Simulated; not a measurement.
**HoGe2: forces, levels, charges and fields**

One self-consistent run on HoGe2 (a known cell with elements exchanged on some sites), nothing relaxed, to see its forces and stress, its levels, and how its atoms share the electrons.

Program: an electronic-structure code. Level of theory: DFT, PBE, no spin polarisation, plane waves, PAW. These are calculated values, not measurements.

## (1) Geometry

Cell: a = 4.031 Å, b = 4.030 Å, c = 4.337 Å, α = 90.01°, β = 90.00°, γ = 59.99°. First neighbours, in Å: Ge1: 3 Ge at 2.20 to 2.40; Ge2: 3 Ge at 2.20 to 2.40; Ho3: 12 Ge at 3.03 to 3.36.

Its coordinates follow in the input file.

The run starts from a saved solution of this cell (checkpoint.read), perhaps found on another mesh. A search with spin found a lower state; this run holds spin off, which is a constraint.

## (2) The calculation

input.yaml reads:

```yaml
crystal:
  lattice:
    - [2.015201, 3.490694, -5.0e-05]
    - [-2.01466, 3.490381, -0.000245]
    - [0.00021, -0.000184, 4.337275]
  atoms:
    - { symbol: Ge, position: [0.343628, 0.332043, 0.485249] }
    - { symbol: Ge, position: [0.656552, 0.702653, 0.518606] }
    - { symbol: Ho, position: [0.999652, 0.979049, 0.020727] }
kpoints:
  mp_grid: { grid: [5, 5, 4], shift: [0.0, 0.0, 0.5] }
magnetization:
  spin_polarized: false
scf:
  occupations: { method: fermi_dirac }
  lower_state_search: "off"
  max_iter: 200
hamiltonian:
  pseudopotentials: { kind: paw }
  xc: pbe
basis:
  ecutwfc: 420
  fft_grid_basis: typed
output:
  forces: true
  stress: true
  eigenvalues: true
  bader: true
  populations: true
  elf: true
  write_potential: true
  volumetric_format: npy
  dos:
    e_range: [-12, 8]
    de: 0.05
    projected: { site_lists: { Ge: [Ge], Ho: [Ho] } }
checkpoint:
  read: saved_state
```

The log of the run:

```text
Warning: checkpoint.read: basis.xc_grid differs: saved 1, current 2 (points along each axis for each point of the dense box; where the key is left out runs that use forces, runs that use the stress, dielectric runs by a finite field, finite-displacement phonons, runs of phonons.displacement_patterns under a GGA or a meta-GGA, phonons by method: dfpt, dielectric runs by the response, runs on support functions, runs on PAW files under a meta-GGA or a hybrid on one, runs at kind: all_electron or under a hybrid on a GGA, runs under a text's formulas of a gradient, and runs on PAW files that evaluate rPW86 or Becke's exchange or LYP's correlation can take a finer level, which can go by the root key accuracy; a number is taken as typed: the saved number, typed, holds this deck to the state's level, where the deck is accepted there); the SCF iterates at this deck's level from the saved density; a trajectory continued from that state goes on on another energy surface; basis.xc_grid: 1, typed and accepted, keeps it on the saved one
Warning: RAYON_NUM_THREADS=1 ignored (pool sized by the plan → 1); use --threads N
Ho: projections on atomic orbitals take those of the free atom [Kr 4d10] 4f11 5s2 5p6 5d0 6s2, of charge +0.00 (hamiltonian.pseudopotentials.projection_atoms); the dataset's partial waves leave at most 4.5e-4 of an orbital's norm unspanned inside its sphere
Engine: dft, x86_64-unknown-linux-gnu
Pseudopotentials: kind: paw
Pseudopotential: Ge, paw, valence charge 14, recommended cutoff 420 eV (normal), Ge.paw
Pseudopotential: Ho, paw, valence charge 21, recommended cutoff 420 eV (normal), Ho.paw
Functional definition: PBE
  parameter kappa = 0.804
  parameter beta = 0.06672455060314922
  exchange = pbe_x(kappa = kappa, mu = beta*pi^2/3)
  correlation = pbe_c(beta = beta)
Crystal: 3 atoms, lattice volume = 61.010 Å³
Basis set: ecut = 420 eV, 1203 PW (Γ), exchange–correlation on 54×54×60 points (8 copies of the dense FFT grid, shifted against one another)
Bands: 30, of which v1, the nominal top of the filled ones, is band 25 counted from 1 (24 counted from 0)
Symmetry: 1 space group operations
Space group: P1 (ITA 1), of the structure as read, at distance tolerance 3.9e-5 Å
k-points: 50 of 100 (time reversal used)
Non-local potential: Ge, projectors of the file, l = 0: 2, l = 1: 2, l = 2: 3, l = 3: 1
Non-local potential: Ho, projectors of the file, l = 0: 3, l = 1: 2, l = 2: 2, l = 3: 3
PAW form: soft (Blöchl's): semilocal exchange-correlation on the pseudo side does not see the compensation charge
PAW one-centre angular grid: Ge, 590 points (default); XC on 64 Gauss nodes
PAW one-centre angular grid: Ho, 590 points (default); XC on 64 Gauss nodes
Initial density: read from a saved state, or passed on in memory by an earlier SCF of this step, an earlier step, the calling program or the single point that the run made first
Initial wavefunctions: pseudopotential atomic-orbital guess
Functional: x = pbe(κ = 0.804, μ = 0.2195149727645171), c = pbe(β = 0.06672455060314922)
iter 1 solved again at ethr=4.34e-6 eV; its pass at ethr=3.10e-3 eV (dr2=2.13e-3 eV) is discarded
SCF iter   1: F=—  HF=-19907.967175 eV  |F-HF|=—  |Δ(HF+E_count)|=         —  Δρ=2.08e-3  dr2=1.49e-3  ethr=4.34e-6  ⟨swp⟩=2.1  Hψ=8667  notcnv=0
preconditioner: auto → Kerker (q_TF=auto, 2.630 Å⁻¹)  [metal: Δε(μ)=0.006 eV  Ē_g=16.405 eV  σ=0.100 eV  W_gap=0.02  n_scr=20 (ndim 8)  ℏωp=32.6 eV  f_vac=0.000  D(μ)=20.38/eV (n_scr^D=466)]
SCF iter   2: F=—  HF=-19907.968445 eV  |F-HF|=—  |Δ(HF+E_count)|=   1.27e-3  Δρ=3.41e-3  dr2=2.08e-3  ethr=3.04e-6  ⟨swp⟩=1.0  Hψ=1500  notcnv=0  recentre
SCF iter   3: F=—  HF=-19907.967677 eV  |F-HF|=—  |Δ(HF+E_count)|=   7.67e-4  Δρ=1.88e-3  dr2=1.08e-3  ethr=3.04e-6  ⟨swp⟩=1.0  Hψ=1500  notcnv=0
SCF iter   4: F=—  HF=-19907.967905 eV  |F-HF|=—  |Δ(HF+E_count)|=   2.28e-4  Δρ=1.23e-3  dr2=5.67e-4  ethr=2.21e-6  ⟨swp⟩=1.0  Hψ=1500  notcnv=0
SCF iter   5: F=—  HF=-19907.968269 eV  |F-HF|=—  |Δ(HF+E_count)|=   3.65e-4  Δρ=5.62e-4  dr2=1.33e-4  ethr=1.16e-6  ⟨swp⟩=1.0  Hψ=1500  notcnv=0
SCF iter   6: F=—  HF=-19907.968351 eV  |F-HF|=—  |Δ(HF+E_count)|=   8.22e-5  Δρ=1.93e-4  dr2=1.43e-5  ethr=2.71e-7  ⟨swp⟩=2.3  Hψ=2056  notcnv=0
SCF iter   7: F=—  HF=-19907.968322 eV  |F-HF|=—  |Δ(HF+E_count)|=   2.93e-5  Δρ=4.07e-4  dr2=2.88e-5  ethr=2.92e-8  ⟨swp⟩=2.0  Hψ=2489  notcnv=0
SCF iter   8: F=—  HF=-19907.968331 eV  |F-HF|=—  |Δ(HF+E_count)|=   8.67e-6  Δρ=6.06e-4  dr2=6.10e-5  ethr=2.92e-8  ⟨swp⟩=2.0  Hψ=2057  notcnv=0
SCF iter   9: F=—  HF=-19907.968319 eV  |F-HF|=—  |Δ(HF+E_count)|=   1.14e-5  Δρ=2.56e-4  dr2=1.11e-5  ethr=2.92e-8  ⟨swp⟩=1.0  Hψ=1500  notcnv=0
SCF iter  10: F=—  HF=-19907.968318 eV  |F-HF|=—  |Δ(HF+E_count)|=   1.04e-6  Δρ=1.62e-4  dr2=4.41e-6  ethr=2.27e-8  ⟨swp⟩=1.0  Hψ=1500  notcnv=0
SCF iter  11: F=—  HF=-19907.968318 eV  |F-HF|=—  |Δ(HF+E_count)|=   4.81e-7  Δρ=1.23e-4  dr2=2.71e-6  ethr=8.99e-9  ⟨swp⟩=1.0  Hψ=1500  notcnv=0
SCF iter  12: F=—  HF=-19907.968317 eV  |F-HF|=—  |Δ(HF+E_count)|=   5.37e-7  Δρ=4.43e-5  dr2=4.03e-7  ethr=5.54e-9  ⟨swp⟩=1.0  Hψ=1501  notcnv=0
SCF iter  13: F=—  HF=-19907.968317 eV  |F-HF|=—  |Δ(HF+E_count)|=   4.77e-8  Δρ=5.18e-5  dr2=4.76e-7  ethr=8.23e-10  ⟨swp⟩=1.2  Hψ=1520  notcnv=0
SCF iter  14: F=-19907.968317 eV  HF=-19907.968317 eV  |F-HF|=1.80e-8  |Δ(HF+E_count)|=   1.10e-7  Δρ=8.57e-6  dr2=3.42e-8  ethr=2.04e-10  ⟨swp⟩=7.8  Hψ=10728  notcnv=0
SCF 1 converged in 14 iterations: F = -19907.968317 eV  dr2 = 3.42e-8
SCF converged after 14 iterations
Free energy (F): -19907.968317 eV
Harris-Foulkes:  -19907.968317 eV  (|F-HF|=1.80e-8)
Internal energy: -19907.326340 eV  (E = F + TS)
E sigma→0 (E₀):  -19907.647329 eV
Entropy (-TS):   -0.641977 eV (-213.992 meV/atom)
Fermi energy:    13.562149 eV
--- Per-component energies (eV) ---
  E_band       = -115.362759
  E_kinetic    = 596.121786
  E_local      = -8001.171799  (includes V_loc(G=0)·N_el)
  E_nonlocal   = 1483.294920
  E_hartree    = 3506.602996
  E_xc         = -347.016795
  E_vxc        = -354.406430  (∫ρ·V_xc dr)
  E_paw        = -11052.362756  (= ΣΔE_a)
  E_vpaw       = -852.410454  (= ΣTr[D̂ρ^β])
  E_aug_tail   = 0.000615  (compensation charges beyond the density's cutoff)
  E_ewald      = -6092.795307
  E_smearing   = -0.641977  (= −TS)
  E_closure    = 0.000000  (closes the sum)
  Σ components = -19907.968317   (vs F -19907.968317, Δ=0.00e0)
--- Forces (eV/Å), atoms counted from 1 ---
  atom   1  Ge    -1.78099796     0.82024211    -0.08827135
  atom   2  Ge     1.94064764    -1.23711524     0.61718728
  atom   3  Ho    -0.15964231     0.41687868    -0.52886301
  max |Σ_I F_I| component: 5.29e-5 eV/Å
--- Stress (GPa, compression-positive) ---
       18.543648      -5.306195       0.616155
       -5.306196      13.209873      -0.600026
        0.616152      -0.600030      -1.875466
  P = ⅓ Tr σ = 9.9594 GPa (99.594 kbar)
--- Band table (eV; the first three rows and the last of 50) ---
  k-point 0: bands = ["-32.9436", "-11.6242", "-11.4665", "-11.4552", "-11.4132", "-11.3973", "-11.3341", "-11.2929", "-11.2344", "-11.1908", "-11.1456", "-8.4079", "-8.2339", "-8.2241", "0.5529", "9.8812", "10.5515", "11.3610", "11.8441", "13.1618", "13.2618", "13.3393", "13.3985", "13.4072", "13.4683", "13.5684", "13.8219", "14.9635", "15.7549", "17.4037"]
  k-point 1: bands = ["-32.9426", "-11.6240", "-11.4667", "-11.4561", "-11.4120", "-11.3967", "-11.3338", "-11.2915", "-11.2375", "-11.1925", "-11.1441", "-8.4940", "-8.2257", "-8.2188", "1.0521", "7.9489", "10.8139", "11.6619", "12.2430", "13.3137", "13.3479", "13.3653", "13.4059", "13.4685", "13.5292", "13.5661", "13.8143", "14.5282", "15.7972", "16.0395"]
  k-point 2: bands = ["-32.9413", "-11.6748", "-11.5724", "-11.4479", "-11.3984", "-11.3663", "-11.2666", "-11.2608", "-11.2173", "-11.2003", "-11.1382", "-8.3901", "-8.2948", "-8.2504", "1.0462", "7.6543", "10.2542", "10.6668", "12.9186", "13.2741", "13.3334", "13.3700", "13.4101", "13.4270", "13.4929", "13.6397", "14.5905", "15.5589", "15.6901", "16.2704"]
  k-point 49: bands = ["-32.9364", "-11.7222", "-11.5926", "-11.4552", "-11.4471", "-11.3299", "-11.2911", "-11.2220", "-11.1873", "-11.1604", "-11.1206", "-8.4147", "-8.3475", "-8.3178", "3.0168", "4.6245", "7.9559", "11.1571", "12.5565", "13.2641", "13.3589", "13.3743", "13.4468", "13.4557", "13.4592", "13.5935", "14.6129", "16.5818", "16.7163", "17.9114"]
--- Löwdin populations: 3 sites ---
  site symbol       q [e]
     0     Ge     13.9483
     1     Ge     13.9540
     2     Ho     21.0278
  spilling = 0.001428 (of n_electrons = 49.000000)
--- Bader charges: 3 sites ---
  site symbol  charge [e]  shift [e]
     0     Ge     -0.6118     0.0000
     1     Ge     -0.6231     0.0000
     2     Ho      1.2349     0.0000
  estimated error of the sums over rays = 8.3e-4 e
```

It took 34 s on 1 thread of an x86-64 CPU, shared host; peak memory 0.4 GiB.

## (3) Forces and stress

The largest forces, with each atom's nearest neighbour:

| atom | force (eV/Å) | nearest | distance (Å) | direction |
| --- | --- | --- | --- | --- |
| Ge2 | 2.383 | Ge1 | 2.20 | away from it |
| Ge1 | 1.963 | Ge2 | 2.20 | away from it |
| Ho3 | 0.692 | Ge1 | 3.03 | away from it |

Diagonalising the stress gives -1.91, 9.94, 21.85 GPa, so P = 9.96 GPa (positive in compression).

## (4) Total and projected density of states

States per cell by energy window, from dos.tsv and pdos.tsv (tetrahedra; eV from the Fermi level):

| from | to | total | Ge s | Ge p | Ho d | Ho f |
| --- | --- | --- | --- | --- | --- | --- |
| -8.0 | -7.0 | 0.43 | 0.19 | 0.19 | 0.05 | 0.00 |
| -7.0 | -6.0 | 0.30 | 0.12 | 0.14 | 0.03 | 0.00 |
| -6.0 | -5.0 | 0.57 | 0.10 | 0.39 | 0.06 | 0.00 |
| -5.0 | -4.0 | 1.36 | 0.04 | 1.11 | 0.14 | 0.01 |
| -4.0 | -3.0 | 1.33 | 0.01 | 1.06 | 0.16 | 0.02 |
| -3.0 | -2.0 | 1.15 | 0.01 | 0.83 | 0.25 | 0.02 |
| -2.0 | -1.0 | 1.22 | 0.10 | 0.49 | 0.45 | 0.14 |
| -1.0 | 0.0 | 13.44 | 0.16 | 0.44 | 0.39 | 12.39 |
| 0.0 | 1.0 | 2.50 | 0.21 | 0.44 | 0.49 | 1.26 |
| 1.0 | 2.0 | 0.98 | 0.17 | 0.32 | 0.32 | 0.09 |

The bands computed are complete only to about 2.5 eV above the Fermi level.

## (5) Charges

By element, from the tables in the log (a charge is positive for electrons lost):

| element | atoms | Bader charge (e) | Bader volume (Å³) | Löwdin charge (e) |
| --- | --- | --- | --- | --- |
| Ge | 2 | -0.62 to -0.61 | 21.3 to 21.4 | +0.05 |
| Ho | 1 | +1.23 | 18.4 | -0.03 |

The Löwdin projection spills 0.1 % of the electrons and depends on the orbitals chosen; where it disagrees with Bader's partition, neither is an observable.

## (6) Fields in real space

Maps in the plane spanned by a and b at height 0.021 along c (axes of the input's cell), one cell: a runs left to right (12 points from zero), b bottom to top (12 points), 60° apart. Near the nuclei they are pseudo-fields.

Valence density. Ten steps from '0' (0.06 e/Å³) to '9' (31.50 e/Å³), finer at the low end (step k begins (100^(k/10) - 1)/99 of the way up):
```
986300000137
675310000014
243210000001
011100000000
000000000000
000000000000
000000000000
000000000000
100000000122
420000001355
852000001368
985100000258
```

ELF. Ten even steps from '0' (0.06) to '9' (0.81):
```
789710000289
999710010038
688510022002
023200022200
000000012210
000000001111
011222100000
001232100010
300122101466
951011001799
996000001799
499400000598
```

Atoms within 0.2 Å of the plane, in fractions of a and b: Ho at (1.00, 0.98).

Scans along the contacts give these minima of the density:

| contact | length (Å) | minimum at (fraction) | density (e/Å³) | ELF |
| --- | --- | --- | --- | --- |
| Ge1–Ge2 | 2.201 | 0.50 | 0.645 | 0.56 |
| Ho3–Ge1 | 3.027 | 0.47 | 0.181 | 0.13 |

```
fraction  Ge1–Ge2  Ho3–Ge1
     0.2     7.27     5.29
     0.3     1.54      1.1
     0.4    0.743    0.275
     0.5    0.645    0.181
     0.6    0.744    0.266
     0.7     1.55    0.521
     0.8     7.26     2.08
```

(Smooth valence density in e/Å³ at fractions of each contact.)

## (7) Summary of results

| quantity | value |
| --- | --- |
| above the lowest state of the earlier search | about 720 meV/atom |
| largest force | 2.383 eV/Å on Ge2 |
| pressure | 10.0 GPa |
| character | metal |
| density of states, mean within 0.25 eV of the Fermi level | 25 per eV per cell |
| Bader charges | Ge -0.62 to -0.61, Ho +1.23 e |

With spin held off this is not the lowest state, so what follows is not the ground state's. It is a metal; within 0.25 eV of the Fermi level the density of states averages 25 per eV per cell, mostly Ho f (95 %), but it varies sharply: 8.9 at the Fermi level itself, on this mesh. Forces reach 2.4 eV/Å, so the geometry is far from rest and the levels are not those of the relaxed cell. The pressure of 10.0 GPa says the cell is too small, and unequal principal stresses would change its shape. By Bader's partition Ho gives up most (+1.23 e) and Ge takes most (-0.62 e). The atoms are not at rest: the largest force, 2.38 eV/Å, acts on Ge2.

Caveats: open f shell without moments; the k mesh is coarse if the cell is a metal.
